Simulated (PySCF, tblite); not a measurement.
**C3H12GeOSi: geometry, infrared bands and NMR shifts**

What infrared bands and NMR shifts should C3H12GeOSi (`C[CH2][GeH2][CH2][SiH2]O`) show?

The runs use tblite 0.8.0 and PySCF 2.14.0, with density-fitted response routines of our own; the level of theory stands in each step. All values are computed, except where a source is named. Atoms are numbered from 0 throughout.

### 1 The molecule as given

18 atoms, charge 0, multiplicity 1; geometry from: force field or distance geometry start.

Bonds of the start (Å): C0–C1 1.50, C1–Ge2 1.96, Ge2–C3 1.93, C3–Si4 1.85, Si4–O5 1.72, C0–H6 1.13, C0–H7 1.11, C0–H8 1.11, C1–H9 1.12, C1–H10 1.12, Ge2–H11 1.57, Ge2–H12 1.54, C3–H13 1.12, C3–H14 1.11, Si4–H15 1.49, Si4–H16 1.48, O5–H17 0.99.

### 2 Geometry optimisation with GFN2-xTB

What the job is given:

```
{"job": {"kind": "relax", "xc": "GFN2-xTB", "basis": "xTB"}, "charge": 0, "multiplicity": 1}
C     -2.652300     1.030200    -0.444300
C     -1.964000    -0.258400    -0.116300
Ge    -0.318500    -0.512600    -1.148600
C      1.150800    -1.118000    -0.046100
Si     2.406500     0.196400     0.293400
O      3.771900    -0.003800    -0.740500
H     -3.763400     0.872000    -0.532000
H     -2.510500     1.826100     0.310300
H     -2.332400     1.324900    -1.467700
H     -1.765500    -0.376900     0.982900
H     -2.686600    -1.079400    -0.361000
H     -0.639400    -1.691200    -2.132500
H      0.019300     0.752900    -1.952300
H      0.800100    -1.626200     0.886200
H      1.680000    -1.903500    -0.632100
H      2.915300     0.140300     1.688000
H      1.900100     1.560400     0.027900
H      3.979700     0.873300    -1.156400
```

On the command line:

```bash
$ OMP_NUM_THREADS=1 python probes_run.py task.json out
```

The driver reads the jobs from task.json and runs them one after another.

Output:

```text
step      E/eV     max force
  0    -551.44451    2.363
  1    -551.71515    1.292
  2    -551.78361    0.540
  3    -551.81517    0.646
  4    -551.85883    0.357
  5    -551.87927    0.356
  6    -551.89759    0.322
  7    -551.90606    0.225
  8    -551.91338    0.231
  9    -551.91996    0.209
 10    -551.92592    0.214
 11    -551.93066    0.173
 12    -551.93436    0.133
 13    -551.93711    0.119
 14    -551.93941    0.123
 15    -551.94147    0.099
 16    -551.94362    0.134
 17    -551.94651    0.159
 18    -551.95026    0.165
 19    -551.95456    0.176
 20    -551.95948    0.183
 21    -551.96550    0.280
 22    -551.97206    0.312
 23    -551.97875    0.269
 24    -551.95616    1.522
 25    -551.98581    0.155
 26    -551.98857    0.143
 27    -551.99456    0.548
 28    -551.99845    0.177
 29    -552.00117    0.164
 30    -552.00714    0.168
 31    -552.00888    0.116
 32    -552.01096    0.094
 33    -552.01264    0.113
 34    -552.01460    0.140
 35    -552.01702    0.162
 36    -552.01986    0.137
 37    -552.02344    0.164
 38    -552.02616    0.213
 39    -552.03013    0.212
 40    -552.03347    0.171
 41    -552.03676    0.178
 42    -552.03868    0.168
 43    -552.04106    0.107
 44    -552.04284    0.097
 45    -552.04445    0.093
 46    -552.04587    0.091
 47    -552.04709    0.080
 48    -552.04856    0.093
 49    -552.05042    0.116
 50    -552.05252    0.113
 51    -552.05418    0.092
 52    -552.05521    0.068
 53    -552.05576    0.056
 54    -552.05619    0.046
 55    -552.05657    0.045
 56    -552.05681    0.029
 57    -552.05695    0.029
 58    -552.05710    0.029
 59    -552.05740    0.045
 60    -552.05779    0.044
 61    -552.05815    0.044
 62    -552.05846    0.040
 63    -552.05878    0.040
 64    -552.05917    0.054
 65    -552.05955    0.057
 66    -552.05988    0.049
 67    -552.06022    0.047
 68    -552.06076    0.062
 69    -552.06160    0.085
 70    -552.06239    0.070
 71    -552.06289    0.051
 72    -552.06316    0.047
 73    -552.06345    0.043
 74    -552.06385    0.050
 75    -552.06446    0.051
 76    -552.06492    0.061
 77    -552.06543    0.071
 78    -552.06624    0.071
 79    -552.06740    0.090
 80    -552.06865    0.071
 81    -552.06975    0.140
 82    -552.07097    0.102
 83    -552.07277    0.112
 84    -552.07610    0.117
 85    -552.07710    0.198
 86    -552.07939    0.103
 87    -552.08072    0.088
 88    -552.08215    0.076
 89    -552.08410    0.128
 90    -552.08588    0.149
 91    -552.08887    0.101
 92    -552.09083    0.084
 93    -552.09227    0.089
 94    -552.09333    0.115
 95    -552.09541    0.136
 96    -552.09741    0.133
 97    -552.09900    0.108
 98    -552.10049    0.127
 99    -552.10242    0.109
100    -552.10469    0.124
101    -552.10722    0.102
102    -552.10928    0.105
103    -552.11157    0.207
104    -552.11392    0.123
105    -552.11743    0.128
106    -552.12132    0.143
107    -552.12325    0.165
108    -552.12606    0.144
109    -552.12936    0.166
110    -552.13126    0.113
111    -552.13333    0.150
112    -552.13568    0.109
113    -552.13963    0.106
114    -552.14156    0.107
115    -552.14262    0.136
116    -552.14370    0.072
117    -552.14472    0.074
118    -552.14587    0.101
119    -552.14757    0.121
120    -552.14909    0.119
121    -552.15112    0.097
122    -552.15335    0.131
123    -552.15585    0.132
124    -552.15790    0.134
125    -552.15842    0.134
126    -552.16021    0.099
127    -552.16075    0.083
128    -552.16124    0.061
129    -552.16200    0.057
130    -552.16271    0.058
131    -552.16340    0.062
132    -552.16386    0.073
133    -552.16443    0.065
134    -552.16522    0.072
135    -552.16612    0.098
136    -552.16719    0.083
137    -552.16854    0.081
138    -552.16959    0.081
139    -552.17067    0.107
140    -552.17197    0.084
141    -552.17348    0.107
142    -552.17547    0.118
143    -552.17543    0.252
144    -552.17938    0.093
145    -552.18155    0.094
146    -552.18582    0.124
147    -552.18752    0.152
148    -552.19099    0.097
149    -552.19265    0.175
150    -552.19326    0.084
151    -552.19456    0.138
152    -552.19549    0.080
153    -552.19627    0.057
154    -552.19721    0.057
155    -552.19780    0.058
156    -552.19837    0.056
157    -552.19895    0.046
158    -552.19961    0.067
159    -552.20027    0.067
160    -552.20080    0.073
161    -552.20115    0.062
162    -552.20146    0.060
163    -552.20179    0.053
164    -552.20215    0.044
165    -552.20241    0.043
166    -552.20272    0.037
167    -552.20298    0.036
168    -552.20318    0.053
169    -552.20333    0.046
170    -552.20349    0.040
171    -552.20365    0.027
172    -552.20380    0.024
173    -552.20390    0.028
174    -552.20398    0.023
175    -552.20406    0.019
176    -552.20412    0.015
177    -552.20416    0.014
178    -552.20420    0.017
179    -552.20424    0.017
180    -552.20430    0.022
181    -552.20440    0.026
182    -552.20453    0.027
183    -552.20463    0.020
184    -552.20468    0.015
185    -552.20470    0.016
186    -552.20472    0.013
187    -552.20473    0.008
```

The steps of the relaxation: (not every step is listed)

```tsv
step	energy from step 0 (eV)	largest force (eV/Å)
0	0.0000	2.3630
1	-0.2706	1.2917
2	-0.3391	0.5396
3	-0.3707	0.6463
4	-0.4143	0.3571
5	-0.4348	0.3565
6	-0.4531	0.3223
7	-0.4615	0.2248
8	-0.4689	0.2312
25	-0.5413	0.1547
42	-0.5942	0.1678
59	-0.6129	0.0450
76	-0.6204	0.0611
93	-0.6478	0.0888
110	-0.6867	0.1131
127	-0.7162	0.0828
144	-0.7349	0.0925
161	-0.7566	0.0621
178	-0.7597	0.0169
182	-0.7600	0.0271
183	-0.7601	0.0198
184	-0.7602	0.0150
185	-0.7602	0.0157
186	-0.7602	0.0128
187	-0.7602	0.0085
```

Distances of close pairs at the start and the end, largest changes first:

```tsv
bond	before (Å)	after (Å)	change (Å)
Si4–O5	1.724	1.630	-0.095
Ge2–H11	1.568	1.520	-0.049
Ge2–C3	1.934	1.979	+0.044
C3–Si4	1.849	1.890	+0.040
O5–H17	0.993	0.953	-0.039
C0–H6	1.126	1.090	-0.036
C1–H9	1.123	1.090	-0.033
Ge2–H12	1.537	1.504	-0.033
```

The end geometry stands in the next job.

### 3 Infrared spectrum with GFN2-xTB

What the job is given:

```
{"job": {"kind": "ir", "xc": "GFN2-xTB", "basis": "xTB"}, "charge": 0, "multiplicity": 1}
C     -2.559751     1.038355    -0.912348
C     -1.429763     0.388429    -0.125906
Ge    -0.214577    -0.691886    -1.257921
C      1.250583    -1.533406    -0.228446
Si     2.289320    -0.223719     0.652796
O      1.892903     1.116042    -0.186378
H     -3.199772     1.631552    -0.259839
H     -2.157798     1.691172    -1.684822
H     -3.172088     0.280525    -1.397703
H     -0.843568     1.157000     0.377906
H     -1.847751    -0.252098     0.653685
H     -1.017634    -1.793186    -1.930434
H      0.325226     0.123765    -2.400464
H      0.834845    -2.235923     0.491516
H      1.867825    -2.114707    -0.910241
H      3.731744    -0.467534     0.553788
H      1.906475    -0.055347     2.059347
H      2.335024     1.947283    -0.035714
```

Output:

```text
mode    cm-1     km/mol
  1      30.9      0.03
  2      41.7      0.09
  3      75.0      0.08
  4      99.5      0.43
  5     127.9      2.86
  6     212.9      0.24
  7     228.9      3.19
  8     271.0      1.55
  9     334.6     84.74
 10     411.9     34.77
 11     485.8     46.77
 12     538.8     15.75
 13     551.4     21.45
 14     593.0     59.57
 15     600.9      9.62
 16     642.5    100.35
 17     718.5    363.42
 18     733.0    166.70
 19     744.4    122.11
 20     772.3    111.56
 21     804.3    112.28
 22     849.7    334.64
 23     862.0    198.46
 24     883.3    173.13
 25     972.0     21.16
 26     996.5      8.43
 27    1009.8      8.13
 28    1070.2      9.36
 29    1102.8     81.43
 30    1235.3      5.52
 31    1264.9      4.69
 32    1412.3      0.21
 33    1448.9      1.32
 34    1465.7      0.24
 35    1503.4      1.35
 36    1504.4      3.10
 37    1870.4    458.05
 38    1985.7    459.79
 39    2207.3    481.07
 40    2236.8    225.42
 41    2949.1     42.27
 42    2978.7     35.10
 43    2980.9     51.81
 44    2991.7     20.09
 45    3001.7     69.84
 46    3014.8     53.34
 47    3022.1     24.66
 48    3664.9     10.09
```

The strongest bands and the atoms that carry them (share of the mass-weighted mode):

```tsv
cm⁻¹	km/mol	atoms
718	363.4	H12 24 %, C3 21 %, H13 15 %, H14 14 %
850	334.6	H17 45 %, O5 29 %, Si4 12 %
862	198.5	H12 47 %, H11 44 %
883	173.1	Si4 36 %, O5 36 %, H17 12 %
1870	458.1	H11 92 %
1986	459.8	H12 92 %
2207	481.1	H16 66 %, H15 30 %
2237	225.4	H15 67 %, H16 31 %
```

### 4 Nuclear shieldings: PBE0/pcSseg-1

Settings changed since step 3:

```diff
@@ -1,2 +1,2 @@
-{"job": {"kind": "ir", "xc": "GFN2-xTB", "basis": "xTB"}, "charge": 0, "multiplicity": 1}
+{"job": {"kind": "nmr", "xc": "PBE0", "basis": "pcSseg-1"}, "charge": 0, "multiplicity": 1}
 C     -2.559751     1.038355    -0.912348
```

With the program's defaults for keys left out, this is: GIAO PBE0/pcSseg-1 NMR shielding, non-relativistic, gas phase.

Output:

```text
coarse grid: 64216 points
cycle   1  E = -2562.2725755407  dE = -3.347e-01  |g| = 1.150e+00  |ddm| = 3.737e+00
cycle   2  E = -2562.1116174766  dE =  1.610e-01  |g| = 1.432e+00  |ddm| = 1.705e+00
cycle   3  E = -2562.4277765657  dE = -3.162e-01  |g| = 1.935e-01  |ddm| = 1.218e+00
cycle   4  E = -2562.4336906007  dE = -5.914e-03  |g| = 6.715e-02  |ddm| = 1.627e-01
cycle   5  E = -2562.4342666118  dE = -5.760e-04  |g| = 8.025e-03  |ddm| = 4.638e-02
cycle   6  E = -2562.4342806025  dE = -1.399e-05  |g| = 2.672e-03  |ddm| = 9.870e-03
cycle   7  E = -2562.4342822726  dE = -1.670e-06  |g| = 6.351e-04  |ddm| = 2.668e-03
final grid: 134264 points
cycle   8  E = -2562.4343205264  dE = -2.296e-08  |g| = 7.295e-04  |ddm| = 2.083e-03
cycle   9  E = -2562.4343204491  dE =  7.732e-08  |g| = 9.290e-04  |ddm| = 1.395e-03
cycle  10  E = -2562.4343206520  dE = -2.029e-07  |g| = 4.427e-05  |ddm| = 7.817e-04
cycle  11  E = -2562.4343206525  dE = -4.857e-10  |g| = 1.240e-05  |ddm| = 4.919e-05
converged SCF energy = -2562.4343206525

GIAO shielding tensors (ppm)
atom      isotropic    diamagn.    paramagn.     s11        s22        s33       span
  0 C      174.115     244.635     -70.520    165.212    168.123    189.009     23.797
  1 C      175.819     251.540     -75.721    167.980    172.507    186.971     18.991
  2 Ge    1461.041    2756.333   -1295.292   1360.596   1420.518   1602.008    241.412
  3 C      190.588     257.266     -66.678    173.962    194.982    202.820     28.858
  4 Si     366.871     879.438    -512.568    313.467    364.486    422.659    109.192
  5 O      313.550     391.673     -78.123    265.290    300.715    374.645    109.356
  6 H       30.227      27.769       2.458     24.844     27.248     38.590     13.746
  7 H       30.602      29.201       1.401     25.472     29.453     36.880     11.408
  8 H       30.632      28.538       2.094     25.483     29.104     37.309     11.826
  9 H       30.400      33.872      -3.472     23.966     31.090     36.144     12.178
 10 H       30.751      33.081      -2.330     25.126     30.165     36.963     11.837
 11 H       27.694      30.475      -2.781     20.886     23.014     39.183     18.297
 12 H       27.597      30.803      -3.207     21.367     23.316     38.109     16.742
 13 H       31.651      32.489      -0.838     26.381     28.729     39.842     13.461
 14 H       31.191      30.248       0.943     25.608     28.043     39.922     14.314
 15 H       26.450      28.062      -1.612     22.713     24.231     32.404      9.691
 16 H       26.605      29.857      -3.252     23.539     24.180     32.094      8.554
 17 H       30.968      31.470      -0.502     21.714     24.839     46.350     24.636
```

Wall time 59 s (1 thread of Arm Neoverse N1, shared host); peak memory 0.99 GiB.

The references, computed at this level on geometries of the same kind, shield at (ppm): 1H TMS 31.72, 13C TMS 186.9, 29Si TMS 349.2, 17O H2O 336.1, 73Ge GeMe4 1331. Their shielding less the atom's gives the shift. The references are single molecules in the gas phase, so shifts against H2O, NH3, PH3, H3PO4 or CFCl3 are not on the usual liquid scales and can be off by tens of ppm. Atoms listed in one row are averaged.

```tsv
atoms	environment	σ (ppm)	δ (ppm)
C0	methyl carbon	174.1	12.8
C1	sp3 CH2 bonded to Ge	175.8	11.1
C3	sp3 CH2 bonded to Ge and Si	190.6	-3.7
H15, H16	hydrogen on a silicon bonded to C, O	26.53	5.19
H11, H12	hydrogen on a germanium bonded to 2 C	27.65	4.07
H6, H7, H8	hydrogen on a methyl carbon	30.49	1.23
H9, H10	hydrogen on an sp3 CH2 bonded to Ge	30.58	1.14
H17	hydrogen on an oxygen bonded to Si	30.97	0.75
H13, H14	hydrogen on an sp3 CH2 bonded to Ge and Si	31.42	0.30
Ge2	germanium bonded to 2 C, 2 H	1461	-130
Si4	silicon bonded to C, O, 2 H	366.9	-17.7
O5	oxygen bonded to Si, H	313.6	22.5
```

Charges from the same density, by scheme (e):

```tsv
atoms	Mulliken	IAO	Hirshfeld	ESP fit
C0	-0.27	-0.41	-0.12	-0.33
C1	-0.53	-0.49	-0.15	0.00
Ge2	0.43	0.64	0.33	0.46
C3	-0.82	-0.81	-0.25	-0.60
Si4	0.87	1.01	0.39	0.71
O5	-0.56	-0.79	-0.29	-0.68
```

Mayer bond orders: C0–C1 1.05, C1–Ge2 0.95, Ge2–C3 0.93, C3–Si4 0.90, Si4–O5 0.98.

### 5 Results

| quantity | value |
| --- | --- |
| strongest single infrared mode (GFN2-xTB) | 2207 cm⁻¹, 481 km/mol |
| zero-point energy (GFN2-xTB) | 85.1 kcal/mol |
| 13C shifts against TMS (PBE0/pcSseg-1) | 12.8, 11.1, -3.7 ppm |
| 1H shifts against TMS (PBE0/pcSseg-1, means over atoms taken as alike) | 5.19, 4.07, 1.23, 1.14, 0.75, 0.30 ppm |
| 73Ge shifts against GeMe4 (PBE0/pcSseg-1) | -130 ppm |
| 29Si shifts against TMS (PBE0/pcSseg-1) | -17.7 ppm |
| 17O shifts against H2O (PBE0/pcSseg-1) | 22.5 ppm |

**Reading.** Relaxing lowered the energy by 0.760 eV in 187 steps; the close pair that moved most is Si4–O5, from 1.724 to 1.630 Å. No mode is imaginary among the 48: a minimum at this level. The strongest single mode, at 2207 cm⁻¹, moves mainly H16. Unscaled tight-binding wavenumbers are off by several per cent, some by more. Its intensities can rank the bands wrongly. At PBE0/pcSseg-1: Shielding is most anisotropic at Ge2 (span 241 ppm, paramagnetic term -1295 ppm). Spin-orbit coupling is left out, which matters for shieldings and couplings at and beside the heavy atoms.
